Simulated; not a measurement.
# Filling a parabolic well with ω = 1.48 hartree*, with a point charge of +2 at the centre, 27 to 33 electrons, part 2 of 2

a radial solver, non-relativistic spin-polarised Kohn-Sham, PBE, spherically averaged shells. Earlier steps stand in the parts before.

**6. Electron number 31**

Candidate: add 1f down. Settings:

```ini
kind = parabolic
xc = PBE
omega = 1.48  # hartree
z = 2  # e
electrons = 31
background = 0  # e
configuration = 1s2 1p6 1d10 2s2 1f(up 7, down 1) 2p(up 3, down 0)
```

Main fields of the result record, rounded:

```text
status: converged
energy_total [hartree]: 352.300606
energy_kinetic [hartree]: 50.57091
energy_external [hartree]: 92.76575
energy_hartree [hartree]: 227.4798
energy_xc [hartree]: -18.51585
energy_background [hartree]: 0.0
orbitals [level, occupation, hartree, mean radius in bohr]:
  - ["1s up", 1, 16.4551, 0.909892]
  - ["1p up", 3, 17.7012, 1.68379]
  - ["1d up", 5, 18.5002, 1.98777]
  - ["2s up", 1, 18.0291, 1.72557]
  - ["1f up", 7, 19.3303, 2.19498]
  - ["2p up", 3, 19.4053, 1.88478]
  - ["1s down", 1, 16.5489, 0.90539]
  - ["1p down", 3, 17.7971, 1.67964]
  - ["1d down", 5, 18.6013, 1.97527]
  - ["2s down", 1, 18.1202, 1.70155]
  - ["1f down", 1, 19.442, 2.18474]
r2_mean [bohr^2]: 3.965683
mag [bohr magneton]: 9
err: 1.2e-09
```

Candidate: add 2p down. Changed: configuration = 1s2 1p6 1d10 2s2 1f(up 7, down 0) 2p(up 3, down 1).

Result:

```text
status: converged
energy_total [hartree]: 352.400337
energy_kinetic [hartree]: 50.52672
energy_external [hartree]: 92.58645
energy_hartree [hartree]: 227.7667
energy_xc [hartree]: -18.47954
energy_background [hartree]: 0.0
orbitals [level, occupation, hartree, mean radius in bohr]:
  - ["1s up", 1, 16.5356, 0.938896]
  - ["1p up", 3, 17.7146, 1.70298]
  - ["1d up", 5, 18.4975, 1.99417]
  - ["2s up", 1, 18.0501, 1.71426]
  - ["1f up", 7, 19.3226, 2.19638]
  - ["2p up", 3, 19.4357, 1.88625]
  - ["1s down", 1, 16.5997, 0.925447]
  - ["1p down", 3, 17.8078, 1.68786]
  - ["1d down", 5, 18.6046, 1.98078]
  - ["2s down", 1, 18.144, 1.70131]
  - ["2p down", 1, 19.5454, 1.9001]
r2_mean [bohr^2]: 3.966241
mag [bohr magneton]: 9
err: 4.3e-10
```

Candidate: add 3s up. Changed: configuration = 1s2 1p6 1d10 2s2 1f(up 7, down 0) 2p(up 3, down 0) 3s(up 1, down 0).

Result:

```text
status: converged
energy_total [hartree]: 352.86414
energy_kinetic [hartree]: 51.41283
energy_external [hartree]: 92.50554
energy_hartree [hartree]: 227.56
energy_xc [hartree]: -18.61419
energy_background [hartree]: 0.0
orbitals [level, occupation, hartree, mean radius in bohr]:
  - ["1s up", 1, 16.5131, 0.939691]
  - ["1p up", 3, 17.6952, 1.69792]
  - ["1d up", 5, 18.4824, 1.99238]
  - ["2s up", 1, 18.0379, 1.71498]
  - ["1f up", 7, 19.3089, 2.1966]
  - ["2p up", 3, 19.4121, 1.8898]
  - ["3s up", 1, 20.0095, 1.96482]
  - ["1s down", 1, 16.641, 0.946533]
  - ["1p down", 3, 17.8115, 1.69035]
  - ["1d down", 5, 18.6067, 1.97779]
  - ["2s down", 1, 18.1668, 1.69072]
r2_mean [bohr^2]: 3.979314
mag [bohr magneton]: 11
err: 1.2e-09
```

Candidate: move 1f down to 2p down: the same state as a run above.

Candidate: move 2p up to 1f down. Changed: configuration = 1s2 1p6 1d10 2s2 1f(up 7, down 2) 2p(up 2, down 0).

Result:

```text
status: converged
energy_total [hartree]: 352.336885
energy_kinetic [hartree]: 50.5855
energy_external [hartree]: 92.99994
energy_hartree [hartree]: 227.1931
energy_xc [hartree]: -18.44169
energy_background [hartree]: 0.0
orbitals [level, occupation, hartree, mean radius in bohr]:
  - ["1s up", 1, 16.3945, 0.88601]
  - ["1p up", 3, 17.6969, 1.66939]
  - ["1d up", 5, 18.5085, 1.9811]
  - ["2s up", 1, 18.0153, 1.72866]
  - ["1f up", 7, 19.344, 2.19189]
  - ["2p up", 2, 19.396, 1.88444]
  - ["1s down", 1, 16.4615, 0.881212]
  - ["1p down", 3, 17.7705, 1.66438]
  - ["1d down", 5, 18.5878, 1.97103]
  - ["2s down", 1, 18.0861, 1.71162]
  - ["1f down", 2, 19.4317, 2.18432]
r2_mean [bohr^2]: 3.966291
mag [bohr magneton]: 7
err: 8.6e-10
```

Candidate: move 2p up to 2p down. Changed: configuration = 1s2 1p6 1d10 2s2 1f(up 7, down 1) 2p(up 2, down 1).

Result:

```text
status: converged
energy_total [hartree]: 352.404742
energy_kinetic [hartree]: 50.55016
energy_external [hartree]: 92.80732
energy_hartree [hartree]: 227.4545
energy_xc [hartree]: -18.40727
energy_background [hartree]: 0.0
orbitals [level, occupation, hartree, mean radius in bohr]:
  - ["1s up", 1, 16.478, 0.913365]
  - ["1p up", 3, 17.7111, 1.689]
  - ["1d up", 5, 18.5059, 1.98753]
  - ["2s up", 1, 18.0355, 1.71887]
  - ["1f up", 7, 19.3364, 2.19322]
  - ["2p up", 2, 19.4266, 1.88563]
  - ["1s down", 1, 16.5147, 0.900566]
  - ["1p down", 3, 17.7812, 1.67292]
  - ["1d down", 5, 18.5907, 1.97645]
  - ["2s down", 1, 18.109, 1.71184]
  - ["1f down", 1, 19.4302, 2.18804]
  - ["2p down", 1, 19.5035, 1.89655]
r2_mean [bohr^2]: 3.966621
mag [bohr magneton]: 7
err: 8.4e-10
```

| candidate | configuration | above the lowest (hartree*) |
| --- | --- | --- |
| add 1f down | 1s2 1p6 1d10 2s2 1f(up 7, down 1) 2p(up 3, down 0) | lowest |
| add 2p down | 1s2 1p6 1d10 2s2 1f(up 7, down 0) 2p(up 3, down 1) | 0.0997 |
| add 3s up | 1s2 1p6 1d10 2s2 1f(up 7, down 0) 2p(up 3, down 0) 3s(up 1, down 0) | 0.564 |
| move 1f down to 2p down | 1s2 1p6 1d10 2s2 1f(up 7, down 0) 2p(up 3, down 1) | 0.0997 |
| move 2p up to 1f down | 1s2 1p6 1d10 2s2 1f(up 7, down 2) 2p(up 2, down 0) | 0.0363 |
| move 2p up to 2p down | 1s2 1p6 1d10 2s2 1f(up 7, down 1) 2p(up 2, down 1) | 0.104 |

Kept: 1s2 1p6 1d10 2s2 1f(up 7, down 1) 2p(up 3, down 0).

**7. 32 electrons**

Candidate: add 1f down. Settings:

```ini
kind = parabolic
xc = PBE
omega = 1.48  # hartree
z = 2  # e
electrons = 32
background = 0  # e
configuration = 1s2 1p6 1d10 2s2 1f(up 7, down 2) 2p(up 3, down 0)
```

Main fields of the result record, rounded:

```text
status: converged
energy_total [hartree]: 371.927202
energy_kinetic [hartree]: 52.06412
energy_external [hartree]: 99.0485
energy_hartree [hartree]: 239.8834
energy_xc [hartree]: -19.0688
energy_background [hartree]: 0.0
orbitals [level, occupation, hartree, mean radius in bohr]:
  - ["1s up", 1, 16.8537, 0.906737]
  - ["1p up", 3, 18.1037, 1.68983]
  - ["1d up", 5, 18.8966, 1.99825]
  - ["2s up", 1, 18.4232, 1.73793]
  - ["1f up", 7, 19.7179, 2.2074]
  - ["2p up", 3, 19.7845, 1.89448]
  - ["1s down", 1, 16.9457, 0.905392]
  - ["1p down", 3, 18.1879, 1.69076]
  - ["1d down", 5, 18.9815, 1.98846]
  - ["2s down", 1, 18.5004, 1.71446]
  - ["1f down", 2, 19.8111, 2.19819]
r2_mean [bohr^2]: 4.043055
mag [bohr magneton]: 8
err: 1.4e-09
```

Candidate: add 2p down. Changed: configuration = 1s2 1p6 1d10 2s2 1f(up 7, down 1) 2p(up 3, down 1).

Result:

```text
status: converged
energy_total [hartree]: 372.02548
energy_kinetic [hartree]: 52.01979
energy_external [hartree]: 98.87001
energy_hartree [hartree]: 240.1627
energy_xc [hartree]: -19.027
energy_background [hartree]: 0.0
orbitals [level, occupation, hartree, mean radius in bohr]:
  - ["1s up", 1, 16.9346, 0.935433]
  - ["1p up", 3, 18.1172, 1.70943]
  - ["1d up", 5, 18.8939, 2.00476]
  - ["2s up", 1, 18.4436, 1.72706]
  - ["1f up", 7, 19.7103, 2.20881]
  - ["2p up", 3, 19.8147, 1.8957]
  - ["1s down", 1, 16.9964, 0.925729]
  - ["1p down", 3, 18.1981, 1.69919]
  - ["1d down", 5, 18.9843, 1.99396]
  - ["2s down", 1, 18.5234, 1.71403]
  - ["1f down", 1, 19.8094, 2.20201]
  - ["2p down", 1, 19.9129, 1.90725]
r2_mean [bohr^2]: 4.043585
mag [bohr magneton]: 8
err: 7.3e-10
```

Candidate: add 3s up. Changed: configuration = 1s2 1p6 1d10 2s2 1f(up 7, down 1) 2p(up 3, down 0) 3s(up 1, down 0).

Result:

```text
status: converged
energy_total [hartree]: 372.493461
energy_kinetic [hartree]: 52.90017
energy_external [hartree]: 98.79343
energy_hartree [hartree]: 239.9502
energy_xc [hartree]: -19.15038
energy_background [hartree]: 0.0
orbitals [level, occupation, hartree, mean radius in bohr]:
  - ["1s up", 1, 16.9118, 0.936176]
  - ["1p up", 3, 18.0978, 1.70413]
  - ["1d up", 5, 18.8789, 2.0029]
  - ["2s up", 1, 18.4315, 1.72776]
  - ["1f up", 7, 19.6967, 2.20905]
  - ["2p up", 3, 19.7911, 1.89944]
  - ["3s up", 1, 20.3805, 1.97357]
  - ["1s down", 1, 17.0374, 0.94691]
  - ["1p down", 3, 18.2015, 1.70205]
  - ["1d down", 5, 18.9857, 1.99131]
  - ["2s down", 1, 18.5451, 1.70373]
  - ["1f down", 1, 19.8131, 2.19797]
r2_mean [bohr^2]: 4.05625
mag [bohr magneton]: 10
err: 9.3e-10
```

Candidate: move 1f down to 2p down: the same state as a run above.

Candidate: move 2p up to 1f down. Changed: configuration = 1s2 1p6 1d10 2s2 1f(up 7, down 3) 2p(up 2, down 0).

Result:

```text
status: converged
energy_total [hartree]: 371.953962
energy_kinetic [hartree]: 52.07898
energy_external [hartree]: 99.27653
energy_hartree [hartree]: 239.6089
energy_xc [hartree]: -19.01049
energy_background [hartree]: 0.0
orbitals [level, occupation, hartree, mean radius in bohr]:
  - ["1s up", 1, 16.7933, 0.883158]
  - ["1p up", 3, 18.0995, 1.6753]
  - ["1d up", 5, 18.9049, 1.99153]
  - ["2s up", 1, 18.41, 1.74065]
  - ["1f up", 7, 19.7316, 2.2043]
  - ["2p up", 2, 19.7754, 1.89423]
  - ["1s down", 1, 16.8588, 0.881073]
  - ["1p down", 3, 18.1623, 1.67496]
  - ["1d down", 5, 18.9692, 1.98396]
  - ["2s down", 1, 18.4678, 1.72431]
  - ["1f down", 3, 19.8022, 2.19767]
r2_mean [bohr^2]: 4.043538
mag [bohr magneton]: 6
err: 3.1e-10
```

Candidate: move 2p up to 2p down. Changed: configuration = 1s2 1p6 1d10 2s2 1f(up 7, down 2) 2p(up 2, down 1).

Result:

```text
status: converged
energy_total [hartree]: 372.020127
energy_kinetic [hartree]: 52.0435
energy_external [hartree]: 99.08471
energy_hartree [hartree]: 239.863
energy_xc [hartree]: -18.97113
energy_background [hartree]: 0.0
orbitals [level, occupation, hartree, mean radius in bohr]:
  - ["1s up", 1, 16.8771, 0.910191]
  - ["1p up", 3, 18.1138, 1.6953]
  - ["1d up", 5, 18.9024, 1.99808]
  - ["2s up", 1, 18.4296, 1.73132]
  - ["1f up", 7, 19.724, 2.20563]
  - ["2p up", 2, 19.8059, 1.89518]
  - ["1s down", 1, 16.9119, 0.90063]
  - ["1p down", 3, 18.1726, 1.68369]
  - ["1d down", 5, 18.9717, 1.98934]
  - ["2s down", 1, 18.49, 1.72439]
  - ["1f down", 2, 19.8004, 2.20125]
  - ["2p down", 1, 19.8722, 1.90403]
r2_mean [bohr^2]: 4.043845
mag [bohr magneton]: 6
err: 1.3e-09
```

| candidate | configuration | above the lowest (hartree*) |
| --- | --- | --- |
| add 1f down | 1s2 1p6 1d10 2s2 1f(up 7, down 2) 2p(up 3, down 0) | lowest |
| add 2p down | 1s2 1p6 1d10 2s2 1f(up 7, down 1) 2p(up 3, down 1) | 0.0983 |
| add 3s up | 1s2 1p6 1d10 2s2 1f(up 7, down 1) 2p(up 3, down 0) 3s(up 1, down 0) | 0.566 |
| move 1f down to 2p down | 1s2 1p6 1d10 2s2 1f(up 7, down 1) 2p(up 3, down 1) | 0.0983 |
| move 2p up to 1f down | 1s2 1p6 1d10 2s2 1f(up 7, down 3) 2p(up 2, down 0) | 0.0268 |
| move 2p up to 2p down | 1s2 1p6 1d10 2s2 1f(up 7, down 2) 2p(up 2, down 1) | 0.0929 |

Kept: 1s2 1p6 1d10 2s2 1f(up 7, down 2) 2p(up 3, down 0).

From the same record, its empty bound levels (hartree) and its density (bohr, e/bohr³):

```text
empty: [["1g up", 20.597], ["2d up", 20.852], ["3s up", 20.377], ["2p down", 19.905], ["1g down", 20.697], ["2d down", 20.947], ["3s down", 20.456]]
r: [0.08043, 0.2825, 0.4846, 0.6867, 0.8888, 1.091, 1.293, 1.495, 1.697, 1.899, 2.101, 2.304, 2.506, 2.708, 2.91, 3.112, 3.314, 3.516, 3.718, 3.92]
n: [4.279, 2.021, 1.099, 0.7251, 0.5719, 0.5096, 0.4875, 0.4803, 0.4677, 0.433, 0.3687, 0.2811, 0.1886, 0.1097, 0.05503, 0.02383, 0.008918, 0.002877, 0.0007995, 0.0001905]
```

**8. 33 electrons**

Candidate: add 1f down. Settings:

```ini
kind = parabolic
xc = PBE
omega = 1.48  # hartree
z = 2  # e
electrons = 33
background = 0  # e
configuration = 1s2 1p6 1d10 2s2 1f(up 7, down 3) 2p(up 3, down 0)
```

Main fields of the result record, rounded:

```text
status: converged
energy_total [hartree]: 391.922332
energy_kinetic [hartree]: 53.52922
energy_external [hartree]: 105.4495
energy_hartree [hartree]: 252.5793
energy_xc [hartree]: -19.63572
energy_background [hartree]: 0.0
orbitals [level, occupation, hartree, mean radius in bohr]:
  - ["1s up", 1, 17.2491, 0.903657]
  - ["1p up", 3, 18.5029, 1.69576]
  - ["1d up", 5, 19.2899, 2.00862]
  - ["2s up", 1, 18.8145, 1.75009]
  - ["1f up", 7, 20.1027, 2.2197]
  - ["2p up", 3, 20.1612, 1.90411]
  - ["1s down", 1, 17.3393, 0.905211]
  - ["1p down", 3, 18.5764, 1.70139]
  - ["1d down", 5, 19.36, 2.00125]
  - ["2s down", 1, 18.8788, 1.72708]
  - ["1f down", 3, 20.179, 2.21139]
r2_mean [bohr^2]: 4.118864
mag [bohr magneton]: 7
err: 3.5e-10
```

Candidate: add 2p down. Changed: configuration = 1s2 1p6 1d10 2s2 1f(up 7, down 2) 2p(up 3, down 1).

Result:

```text
status: converged
energy_total [hartree]: 392.018799
energy_kinetic [hartree]: 53.48485
energy_external [hartree]: 105.2717
energy_hartree [hartree]: 252.8512
energy_xc [hartree]: -19.58891
energy_background [hartree]: 0.0
orbitals [level, occupation, hartree, mean radius in bohr]:
  - ["1s up", 1, 17.3303, 0.932031]
  - ["1p up", 3, 18.5167, 1.71576]
  - ["1d up", 5, 19.2872, 2.01524]
  - ["2s up", 1, 18.8344, 1.73968]
  - ["1f up", 7, 20.0951, 2.22112]
  - ["2p up", 3, 20.1913, 1.90509]
  - ["1s down", 1, 17.3901, 0.925786]
  - ["1p down", 3, 18.5862, 1.71001]
  - ["1d down", 5, 19.3623, 2.00672]
  - ["2s down", 1, 18.9012, 1.72647]
  - ["1f down", 2, 20.177, 2.21508]
  - ["2p down", 1, 20.2789, 1.91461]
r2_mean [bohr^2]: 4.119367
mag [bohr magneton]: 7
err: 8.1e-10
```

Candidate: add 3s up. Changed: configuration = 1s2 1p6 1d10 2s2 1f(up 7, down 2) 2p(up 3, down 0) 3s(up 1, down 0).

Result:

```text
status: converged
energy_total [hartree]: 392.490068
energy_kinetic [hartree]: 54.35959
energy_external [hartree]: 105.1989
energy_hartree [hartree]: 252.6338
energy_xc [hartree]: -19.70215
energy_background [hartree]: 0.0
orbitals [level, occupation, hartree, mean radius in bohr]:
  - ["1s up", 1, 17.3074, 0.932748]
  - ["1p up", 3, 18.4973, 1.71022]
  - ["1d up", 5, 19.2725, 2.01333]
  - ["2s up", 1, 18.8224, 1.74033]
  - ["1f up", 7, 20.0817, 2.22139]
  - ["2p up", 3, 20.1676, 1.90901]
  - ["3s up", 1, 20.7493, 1.98224]
  - ["1s down", 1, 17.4309, 0.947035]
  - ["1p down", 3, 18.5893, 1.71319]
  - ["1d down", 5, 19.3632, 2.00438]
  - ["2s down", 1, 18.922, 1.71646]
  - ["1f down", 2, 20.1799, 2.21128]
r2_mean [bohr^2]: 4.131639
mag [bohr magneton]: 9
err: 1.1e-09
```

Candidate: move 1f down to 2p down: the same state as a run above.

Candidate: move 2p up to 1f down. Changed: configuration = 1s2 1p6 1d10 2s2 1f(up 7, down 4) 2p(up 2, down 0).

Result:

```text
status: converged
energy_total [hartree]: 391.940829
energy_kinetic [hartree]: 53.54423
energy_external [hartree]: 105.672
energy_hartree [hartree]: 252.3164
energy_xc [hartree]: -19.59184
energy_background [hartree]: 0.0
orbitals [level, occupation, hartree, mean radius in bohr]:
  - ["1s up", 1, 17.1889, 0.88037]
  - ["1p up", 3, 18.4988, 1.68108]
  - ["1d up", 5, 19.2983, 2.00186]
  - ["2s up", 1, 18.8018, 1.75246]
  - ["1f up", 7, 20.1164, 2.21659]
  - ["2p up", 2, 20.1523, 1.90396]
  - ["1s down", 1, 17.2529, 0.880794]
  - ["1p down", 3, 18.5516, 1.68512]
  - ["1d down", 5, 19.3487, 1.99652]
  - ["2s down", 1, 18.8476, 1.73672]
  - ["1f down", 4, 20.1713, 2.21077]
r2_mean [bohr^2]: 4.119244
mag [bohr magneton]: 5
err: 1.8e-10
```

Candidate: move 2p up to 2p down. Changed: configuration = 1s2 1p6 1d10 2s2 1f(up 7, down 3) 2p(up 2, down 1).

Result:

```text
status: converged
energy_total [hartree]: 392.005032
energy_kinetic [hartree]: 53.50869
energy_external [hartree]: 105.4809
energy_hartree [hartree]: 252.5634
energy_xc [hartree]: -19.54792
energy_background [hartree]: 0.0
orbitals [level, occupation, hartree, mean radius in bohr]:
  - ["1s up", 1, 17.2729, 0.907072]
  - ["1p up", 3, 18.5133, 1.70147]
  - ["1d up", 5, 19.2958, 2.00851]
  - ["2s up", 1, 18.8209, 1.74359]
  - ["1f up", 7, 20.1089, 2.21793]
  - ["2p up", 2, 20.1827, 1.90466]
  - ["1s down", 1, 17.3061, 0.900519]
  - ["1p down", 3, 18.5615, 1.69402]
  - ["1d down", 5, 19.3509, 2.00187]
  - ["2s down", 1, 18.8692, 1.73667]
  - ["1f down", 3, 20.1692, 2.21422]
  - ["2p down", 1, 20.2392, 1.91165]
r2_mean [bohr^2]: 4.119526
mag [bohr magneton]: 5
err: 2.6e-10
```

| candidate | configuration | above the lowest (hartree*) |
| --- | --- | --- |
| add 1f down | 1s2 1p6 1d10 2s2 1f(up 7, down 3) 2p(up 3, down 0) | lowest |
| add 2p down | 1s2 1p6 1d10 2s2 1f(up 7, down 2) 2p(up 3, down 1) | 0.0965 |
| add 3s up | 1s2 1p6 1d10 2s2 1f(up 7, down 2) 2p(up 3, down 0) 3s(up 1, down 0) | 0.568 |
| move 1f down to 2p down | 1s2 1p6 1d10 2s2 1f(up 7, down 2) 2p(up 3, down 1) | 0.0965 |
| move 2p up to 1f down | 1s2 1p6 1d10 2s2 1f(up 7, down 4) 2p(up 2, down 0) | 0.0185 |
| move 2p up to 2p down | 1s2 1p6 1d10 2s2 1f(up 7, down 3) 2p(up 2, down 1) | 0.0827 |

Kept: 1s2 1p6 1d10 2s2 1f(up 7, down 3) 2p(up 3, down 0).

**9. Trends over these counts**

| N | configuration | unpaired | chemical potential (hartree*) | addition energy (hartree*) | rms radius (bohr*) |
| --- | --- | --- | --- | --- | --- |
| 27 | 1s2 1p6 1d10 2s2 1f(up 7, down 0) | 7 | 17.60 | 0.438 | 1.91 |
| 28 | 1s2 1p6 1d10 2s2 1f(up 7, down 0) 2p(up 1, down 0) | 8 | 18.04 | 0.395 | 1.93 |
| 29 | 1s2 1p6 1d10 2s2 1f(up 7, down 0) 2p(up 2, down 0) | 9 | 18.43 | 0.395 | 1.95 |
| 30 | 1s2 1p6 1d10 2s2 1f(up 7, down 0) 2p(up 3, down 0) | 10 | 18.83 | 0.431 | 1.97 |
| 31 | 1s2 1p6 1d10 2s2 1f(up 7, down 1) 2p(up 3, down 0) | 9 | 19.26 | 0.370 | 1.99 |
| 32 | 1s2 1p6 1d10 2s2 1f(up 7, down 2) 2p(up 3, down 0) | 8 | 19.63 | 0.369 | 2.01 |
| 33 | 1s2 1p6 1d10 2s2 1f(up 7, down 3) 2p(up 3, down 0) | 7 | 20.00 | - | 2.03 |

Chemical potential E(N) - E(N-1); addition energy E(N+1) + E(N-1) - 2E(N).

Density of N = 33:

r (bohr*), 4πr² × density and a bar:
```
     0.08       0.35 
     0.39       2.71 ####
     0.69       4.30 ######
     1.00       6.60 ##########
     1.30      10.39 ###############
     1.61      15.62 #######################
     1.92      20.25 ##############################
     2.22      20.56 ##############################
     2.53      15.27 ######################
     2.83       7.95 ############
     3.14       2.88 ####
     3.45       0.73 #
     3.75       0.13 
     4.06       0.02
```

**10. Results**

The summary covers parts 1 to 2.

| quantity | value |
| --- | --- |
| closed shells at N | none in this range |
| largest addition energy | 0.438 hartree* at N = 27 (of N = 27 to 32) |
| most unpaired electrons | 10 at N = 30 |
| configuration at N = 33 | 1s2 1p6 1d10 2s2 1f(up 7, down 3) 2p(up 3, down 0) |

**Reading.** No closed-shell configuration falls in this range; the second difference peaks at N = 27, where a shell is half full. The largest moment in range is 10, first at N = 30: exchange favours parallel spins in open shells. Only a few candidates are tried at each count, so a lower state may have been missed.
